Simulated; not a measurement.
# doublet CH3FSn+ at 6 levels

We compute a comparison of 6 runs (UHF/STO-3G, UHF/3-21G, U-r2SCAN/def2-SVPD, U-revPBE/def2-SVPD, UPBE/def2-SVPD, UCCSD(T)/def2-SVPD) of doublet CH3FSn+. 

The results are computed with an electronic-structure code.

41 further runs of the same task are left out: 41 set aside as unsound or not needed. Runs told in other sessions of the task aren't counted.

### Step 1. Starting point

CH3FSn+: 6 atoms, total charge +1, spin state doublet. As SMILES of the parent species, `[CH3][Sn][F]`. The shape is that of a PBE0-D4/def2-TZVP optimisation. That shape belongs to the parent species and isn't relaxed for this state.

Bond lengths: C1–Sn2 2.175 Å, Sn2–F3 1.952 Å, C1–H4 1.094 Å, C1–H5 1.094 Å, C1–H6 1.092 Å. Angles: C1–Sn2–F3 92.9°, Sn2–C1–H4 108.9°, Sn2–C1–H5 108.8°, Sn2–C1–H6 113.1°, H4–C1–H5 107.3°, H4–C1–H6 109.3°, H5–C1–H6 109.2°.

### Step 2. A single-point energy at UHF/STO-3G (run 1)

File input.yaml:

```yaml
basis:
  gaussian: {orbitals: STO-3G}
crystal:
  periodic: [false, false, false]
  atoms:
    - symbol: C
      position_ang: [-0.389800, 0.421200, -0.282900]
    - symbol: Sn
      position_ang: [0.257100, -0.620500, 1.513600]
    - symbol: F
      position_ang: [1.621600, -1.634100, 0.554100]
    - symbol: H
      position_ang: [-0.684900, -0.317800, -1.033900]
    - symbol: H
      position_ang: [0.458100, 0.979400, -0.691900]
    - symbol: H
      position_ang: [-1.220000, 1.107700, -0.105200]
total_charge: 1
magnetization: {spin_polarized: true, initial_magnetization: 1}
hamiltonian: {xc: hf}
accuracy: high
output: {orbitals: {seedname: orbitals}}
```

Command:

```sh
dft run input.yaml --threads 1 --pin off --max-ram 2610MiB --events-out events.jsonl --progress --plain --runs-dir runs
```

Log:

```text
Warning: RAYON_NUM_THREADS=1 ignored (pool sized by the plan → 1); use --threads N
Functional definition: HF
  name "HF"
  exchange = exact_x
  correlation = 0
758 factors; integrals over basis functions are off by at most 4.9e-9 eV
mean field evaluation 1: about -165992.1763 eV, gradient 1.8e1 eV
mean field evaluation 2: about -165992.2815 eV, gradient 1.8e1 eV
mean field evaluation 4: about -165996.9962 eV, gradient 2.7e0 eV
mean field evaluation 8: about -165997.2014 eV, gradient 2.3e-1 eV
mean field evaluation 16: about -165997.1951 eV, gradient 2.7e-8 eV
mean field evaluation 32: about -165997.0862 eV, gradient 1.8e0 eV
mean field evaluation 64: about -165995.9336 eV, gradient 3.8e-1 eV
mean field evaluation 96: about -165996.2658 eV, gradient 8.8e-1 eV
mean field -165997.19510222 eV, -6100.2844030665 hartree, gradient 3.9e-8 eV, S^2 0.775904; 1 other end points of the search recorded, 0 dependent functions left out
reference -165997.19510222 eV, -6100.2844030665 hartree; 34, 33 occupied and 6, 7 virtual orbitals, 758 factors
Total energy: -165997.19510222 eV, -6100.2844030665 hartree
```

It took 1.7 s on 1 thread of Arm Neoverse V2, shared host; peak memory 0.12 GiB.

### Step 3. A single-point energy at UHF/3-21G (run 2)

File run.yaml:

```yaml
crystal:
  periodic: [false, false, false]
  atoms:
    - {symbol: C, position_ang: [-0.389800, 0.421200, -0.282900]}
    - {symbol: Sn, position_ang: [0.257100, -0.620500, 1.513600]}
    - {symbol: F, position_ang: [1.621600, -1.634100, 0.554100]}
    - {symbol: H, position_ang: [-0.684900, -0.317800, -1.033900]}
    - {symbol: H, position_ang: [0.458100, 0.979400, -0.691900]}
    - {symbol: H, position_ang: [-1.220000, 1.107700, -0.105200]}
basis:
  gaussian: {orbitals: 3-21G-spherical.json}
output: {orbitals: {seedname: orbitals}}
accuracy: high
hamiltonian: {xc: hf}
magnetization: {spin_polarized: true, initial_magnetization: 1}
total_charge: 1
```

The basis set 3-21G is read from a file made from the Basis Set Exchange's data (not shown).

Command:

```sh
dft run run.yaml --threads 1 --pin off --max-ram 2610MiB --events-out events.jsonl --progress --plain --runs-dir runs
```

Log:

```text
Warning: RAYON_NUM_THREADS=1 ignored (pool sized by the plan → 1); use --threads N
Functional definition: HF
  name "HF"
  exchange = exact_x
  correlation = 0
1129 factors; integrals over basis functions are off by at most 1.2e-8 eV
mean field evaluation 1: about -166916.7509 eV, gradient 4.2e1 eV
mean field evaluation 2: about -166916.7741 eV, gradient 4.2e1 eV
mean field evaluation 4: about -166923.3782 eV, gradient 3.7e0 eV
mean field evaluation 8: about -166923.4962 eV, gradient 1.6e-1 eV
mean field evaluation 16: about -166920.8566 eV, gradient 1.3e0 eV
mean field evaluation 32: about -166921.3870 eV, gradient 3.3e0 eV
mean field -166923.49704728 eV, -6134.3253716777 hartree, gradient 8.5e-8 eV, S^2 0.788005; 1 other end points of the search recorded, 0 dependent functions left out
reference -166923.49704728 eV, -6134.3253716777 hartree; 34, 33 occupied and 21, 22 virtual orbitals, 1129 factors
Total energy: -166923.49704728 eV, -6134.3253716777 hartree
```

Run time: 2.2 s. Hardware: 1 thread of Arm Neoverse V2, shared host; peak memory 0.18 GiB.

Runs 3 to 5 aren't shown in full; the table further down has their settings and results.

### Step 4. A single-point energy at UCCSD(T)/def2-SVPD (core potential) (run 6)

run.yaml: that of step 3 with these lines changed.

```diff
@@ -1 +1,3 @@
+basis:
+  gaussian: {orbitals: def2-SVPD}
 crystal:
@@ -9,8 +11,6 @@
     - {symbol: H, position_ang: [-1.220000, 1.107700, -0.105200]}
-basis:
-  gaussian: {orbitals: 3-21G-spherical.json}
-output: {orbitals: {seedname: orbitals}}
+correlation: {method: ccsd_t, frozen_orbitals: {C: 1, F: 1, H: 0, Sn: 4}}
 accuracy: high
-hamiltonian: {xc: hf}
 magnetization: {spin_polarized: true, initial_magnetization: 1}
 total_charge: 1
+scf: {omitted_lower_state_checks: [cluster_reference, increment]}
```

Command:

```sh
dft run run.yaml --threads 1 --pin off --max-ram 2610MiB --events-out events.jsonl --progress --plain --runs-dir runs
```

Log:

```text
Warning: RAYON_NUM_THREADS=1 ignored (pool sized by the plan → 1); use --threads N
Functional definition: HF
  name "HF"
  exchange = exact_x
  correlation = 0
these checks for a lower state are left out or cut short: cluster_reference, increment
2143 factors; integrals over basis functions are off by at most 3.3e-9 eV
mean field evaluation 1: about -9570.5668 eV, gradient 4.5e1 eV
mean field evaluation 2: about -9570.6422 eV, gradient 4.5e1 eV
mean field evaluation 4: about -9579.0454 eV, gradient 4.5e0 eV
mean field evaluation 8: about -9579.2406 eV, gradient 6.4e-1 eV
mean field evaluation 16: about -9579.2510 eV, gradient 1.3e-8 eV
mean field evaluation 32: about -9574.0111 eV, gradient 3.1e0 eV
mean field -9579.25102099 eV, -352.0309819719 hartree, gradient 3.8e-8 eV, S^2 0.798131; 0 other end points of the search recorded, 0 dependent functions left out
6 core orbitals not correlated: weight in the atoms' cores, before any rotation towards them, 1.000 or more for the frozen orbitals, at most 0.000 for the correlated occupied ones
reference -9579.25102099 eV, -352.0309819719 hartree; 14, 13 occupied and 79, 80 virtual orbitals, 2143 factors
second order -11.57760818 eV of doubles, -0.00000000 eV of singles
cycle   1  -11.80141237 eV  change   -2.2e-1 eV  update   1.2e-1
cycle   2  -12.16761351 eV  change   -3.7e-1 eV  update   4.7e-2
cycle   3  -12.31779568 eV  change   -1.5e-1 eV  update   3.0e-2
cycle   4  -12.33105515 eV  change   -1.3e-2 eV  update   1.0e-2
cycle   5  -12.32542864 eV  change    5.6e-3 eV  update   5.6e-3
cycle   6  -12.32547684 eV  change   -4.8e-5 eV  update   2.5e-3
cycle   7  -12.32618630 eV  change   -7.1e-4 eV  update   1.4e-3
cycle   8  -12.32613183 eV  change    5.4e-5 eV  update   6.1e-4
cycle   9  -12.32609548 eV  change    3.6e-5 eV  update   2.6e-4
cycle  10  -12.32612723 eV  change   -3.2e-5 eV  update   1.0e-4
cycle  11  -12.32607332 eV  change    5.4e-5 eV  update   5.1e-5
cycle  12  -12.32610063 eV  change   -2.7e-5 eV  update   3.0e-5
cycle  13  -12.32609728 eV  change    3.4e-6 eV  update   1.5e-5
cycle  14  -12.32610688 eV  change   -9.6e-6 eV  update   9.2e-6
cycle  15  -12.32611041 eV  change   -3.5e-6 eV  update   4.5e-6
cycle  16  -12.32611167 eV  change   -1.3e-6 eV  update   1.9e-6
cycle  17  -12.32611158 eV  change    9.1e-8 eV  update   1.0e-6
cycle  18  -12.32611121 eV  change    3.7e-7 eV  update   4.0e-7
cycle  19  -12.32611107 eV  change    1.4e-7 eV  update   2.2e-7
cycle  20  -12.32611106 eV  change    8.6e-9 eV  update   1.0e-7
cycle  21  -12.32611105 eV  change    9.5e-9 eV  update   6.0e-8
cycle  22  -12.32611105 eV  change    4.1e-9 eV  update   3.5e-8
cycle  23  -12.32611102 eV  change    3.4e-8 eV  update   8.2e-8
cycle  24  -12.32611103 eV  change   -1.8e-8 eV  update   2.3e-8
cycle  25  -12.32611103 eV  change    2.6e-9 eV  update   9.9e-9
cycle  26  -12.32611104 eV  change   -6.8e-9 eV  update   5.0e-9
cycle  27  -12.32611104 eV  change  -1.2e-10 eV  update   2.1e-9
perturbative correction -0.37996978 eV, -0.0139636318 hartree
Total energy: -9591.95710181 eV, -352.4979218294 hartree
Checks for a lower state left out: cluster_reference, increment
```

Run time: 2.2 min. Hardware: 1 thread of Arm Neoverse V2, shared host; peak memory 1.6 GiB.

### Step 5. The series

```
run                                level  core potential  frozen core orbitals   energy (Eh)  HOMO energy (eV)  LUMO energy (eV)   ⟨S²⟩  wall time
  1                           UHF/STO-3G            none                     –  -6100.284403            -14.44             -4.43  0.776      1.7 s
  2                            UHF/3-21G            none                     –  -6134.325372            -16.66             -7.16  0.788      2.2 s
  3  U-r2SCAN/def2-SVPD (core potential)       def2-SVPD                     –   -353.667290            -13.43            -11.60  0.761       20 s
  4  U-revPBE/def2-SVPD (core potential)       def2-SVPD                     –   -353.666890            -12.96            -11.79  0.754      9.9 s
  5      UPBE/def2-SVPD (core potential)       def2-SVPD                     –   -353.507440            -13.00            -11.91  0.754      9.6 s
  6  UCCSD(T)/def2-SVPD (core potential)       def2-SVPD                     6   -352.497922                 –                 –  0.798    2.2 min
```

### Step 6. Outcome

| quantity | value |
| --- | --- |
| run 6: total energy | -352.49792 Eh |
| run 6: correlation energy (6 core orbitals frozen) | -466.9 mEh |
| run 6: (T) correction | -13.96 mEh |
| run 6: ⟨S²⟩ of the reference determinant | 0.798 |
| run 6: T1 diagnostic | 0.020 |

What this shows: Totals of different functionals can't be ranked against each other. Some runs of one species differ in core potentials or relativity; totals across that change don't compare. In run 1 the basis is minimal, so the values are rough. In runs 1, 2 relativity is left out where basis or elements ask for it. All runs together took 2.9 min, the longest 2.2 min.
